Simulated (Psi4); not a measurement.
# SbH2 (SMILES [SbH2]) at UPBE/def2-TZVPD (core potential, sweep point 8)

Aim: the vertical electron affinity of SbH2 at UPBE/def2-TZVPD (core potential, sweep point 8), from 2 runs. 

The results are computed with Psi4 1.11.

### 1 The system as given

SbH2 has 3 atoms, charge 0, and is taken as a doublet. SMILES: `[SbH2]`. Geometry: relaxed at PBE0-D4/def2-TZVP.

Bond lengths: Sb1–H2 1.711 Å, Sb1–H3 1.711 Å. Angles: H2–Sb1–H3 90.3°.

### 2 A single-point energy at UPBE/def2-TZVPD (core potential, sweep point 8)

File input.in:

```
memory 1.6 GB

molecule molecule1 {
  0 2
  Sb     1.24684130    -0.65441216     0.59658654
  H      0.08825021     2.35119724     0.30840330
  H     -1.35550055    -1.81923934    -0.92993423
  units bohr
  symmetry c1
}

set basis def2-TZVPD
set reference uks
set puream true
set scf_type pk
set dft_radial_points 99
set dft_spherical_points 590
set maxiter 150

energy('pbe')
print_variables()
```

Launch:

```sh
psi4 -i input.in -o input.out -n 1
```

input.out:

```text
[...]
    !!!  WARNING: ECP capability is in beta. Please check occupations closely.  !!!
[...]
  Running in c1 symmetry.
[...]
  Nuclear repulsion =   14.441752897267746
[...]
  Multiplicity = 2
[...]
  Nalpha       = 13
  Nbeta        = 12
[...]
    Number of basis functions: 74
[...]
   @UKS iter   1:  -241.04603526389087   -1.06639e+00   1.18947e-02 DIIS/ADIIS
[...]
   @UKS iter   9:  -241.40678967365983   -1.03874e-08   5.16890e-07 DIIS
[...]
   @S^2 Observed:                7.533065068E-01
[...]
    Orbital Energies [Eh]
    ---------------------
    Alpha Occupied:
       1A     -5.500512     2A     -3.771017     3A     -3.767809
       4A     -3.764374     5A     -1.211266     6A     -1.210194
       7A     -1.207260     8A     -1.206708     9A     -1.203899
      10A     -0.522674    11A     -0.307373    12A     -0.261370
      13A     -0.195450
    Alpha Virtual:
      14A     -0.038593    15A     -0.025595    16A      0.018800
      17A      0.049200    18A      0.050268    19A      0.050848
      20A      0.067662    21A      0.075302    22A      0.098461
      23A      0.121493    24A      0.129733    25A      0.198716
[...]
  @UKS Final Energy:  -241.40678967365983
   => Energetics <=
    Nuclear Repulsion Energy =             14.4417528972677456
    One-Electron Energy =                -449.7010936290946574
    Two-Electron Energy =                 213.9079971123255746
    DFT Exchange-Correlation Energy =     -20.0554460541584803
    Empirical Dispersion Energy =           0.0000000000000000
    VV10 Nonlocal Energy =                  0.0000000000000000
    Total Energy =                       -241.4067896736598300
[...]
 Multipole Moments:
 ------------------------------------------------------------------------------------
     Multipole            Electronic (a.u.)      Nuclear  (a.u.)        Total (a.u.)
 ------------------------------------------------------------------------------------
 L = 1.  Multiply by 2.5417464519 to convert [e a0] to [Debye]
 Dipole X            :          3.4378055           -3.3168118            0.1209937
 Dipole Y            :         -1.5240864            1.4704556           -0.0536308
 Dipole Z            :         -0.0000017           -0.0000000           -0.0000017
 Magnitude           :                                                    0.1323470
[...]
```

Wall time 17 s (1 thread of Intel Xeon Platinum 8175M at 2.50GHz (Skylake/Cascade Lake), shared host); peak memory 0.61 GiB.

### 3 The singlet anion at the same level

File h2sb.dat:

```
memory 1600 mb

molecule molecule1 {
  -1 1
  Sb     1.24684130    -0.65441216     0.59658654
  H      0.08825021     2.35119724     0.30840330
  H     -1.35550055    -1.81923934    -0.92993423
  units au
  symmetry c1
}

set basis def2-TZVPD
set puream true
set scf_type pk
set dft_radial_points 99
set dft_spherical_points 590

e, wfn = energy('pbe', return_wfn=True)
```

Launch:

```sh
psi4 h2sb.dat h2sb.out -n 1
```

h2sb.out:

```text
[...]
    !!!  WARNING: ECP capability is in beta. Please check occupations closely.  !!!
[...]
  Running in c1 symmetry.
[...]
  Nuclear repulsion =   14.441752897267746
[...]
  Multiplicity = 1
[...]
  Nalpha       = 13
  Nbeta        = 13
[...]
    Number of basis functions: 74
[...]
   @RKS iter   1:  -240.79741008830143   -8.17761e-01   1.46144e-02 DIIS/ADIIS
[...]
   @RKS iter   9:  -241.45077839140106   -5.63080e-08   6.52149e-07 DIIS
[...]
    Orbital Energies [Eh]
    ---------------------
    Doubly Occupied:
       1A     -5.246588     2A     -3.517688     3A     -3.514583
       4A     -3.508855     5A     -0.959303     6A     -0.956981
       7A     -0.951369     8A     -0.948719     9A     -0.948593
      10A     -0.275812    11A     -0.085921    12A     -0.035008
      13A      0.056653
[...]
  @RKS Final Energy:  -241.45077839140106
   => Energetics <=
    Nuclear Repulsion Energy =             14.4417528972677456
    One-Electron Energy =                -455.8859858039673441
    Two-Electron Energy =                 220.2299929247534465
    DFT Exchange-Correlation Energy =     -20.2365384094549121
    Empirical Dispersion Energy =           0.0000000000000000
    VV10 Nonlocal Energy =                  0.0000000000000000
    Total Energy =                       -241.4507783914010588
[...]
 Multipole Moments:
 ------------------------------------------------------------------------------------
     Multipole            Electronic (a.u.)      Nuclear  (a.u.)        Total (a.u.)
 ------------------------------------------------------------------------------------
 L = 1.  Multiply by 2.5417464519 to convert [e a0] to [Debye]
 Dipole X            :          3.6568392           -3.3168118            0.3400275
 Dipole Y            :         -1.6211857            1.4704556           -0.1507301
 Dipole Z            :          0.0000220           -0.0000000            0.0000220
 Magnitude           :                                                    0.3719385
[...]
```

It took 12 s on 1 thread of Intel Xeon Platinum 8175M at 2.50GHz (Skylake/Cascade Lake), shared host; peak memory 0.61 GiB.

### 4 Summary of results

At UPBE/def2-TZVPD (core potential, sweep point 8):

```
                                                            quantity          value
                                          doublet SbH2: total energy  -241.40679 Eh
                                         doublet SbH2: dipole moment         0.34 D
                    doublet SbH2: HOMO energy (highest over α and β)       -5.32 eV
                     doublet SbH2: LUMO energy (lowest over α and β)       -3.99 eV
                                                  doublet SbH2: ⟨S²⟩          0.753
                                         singlet anion: total energy  -241.45078 Eh
                                          singlet anion: HOMO energy        1.54 eV
                                          singlet anion: LUMO energy        3.89 eV
singlet anion: HOMO–LUMO gap (to an unbound level, set by the basis)        2.35 eV
                   vertical electron affinity (to the singlet anion)       1.197 eV
```

In words: At fixed nuclei the extra electron is bound by 1.20 eV (28 kcal/mol). The HOMO (singlet anion) lies at positive energy, 1.54 eV, as semi-local functionals often give for anions; only total energies tell whether the electron is bound.
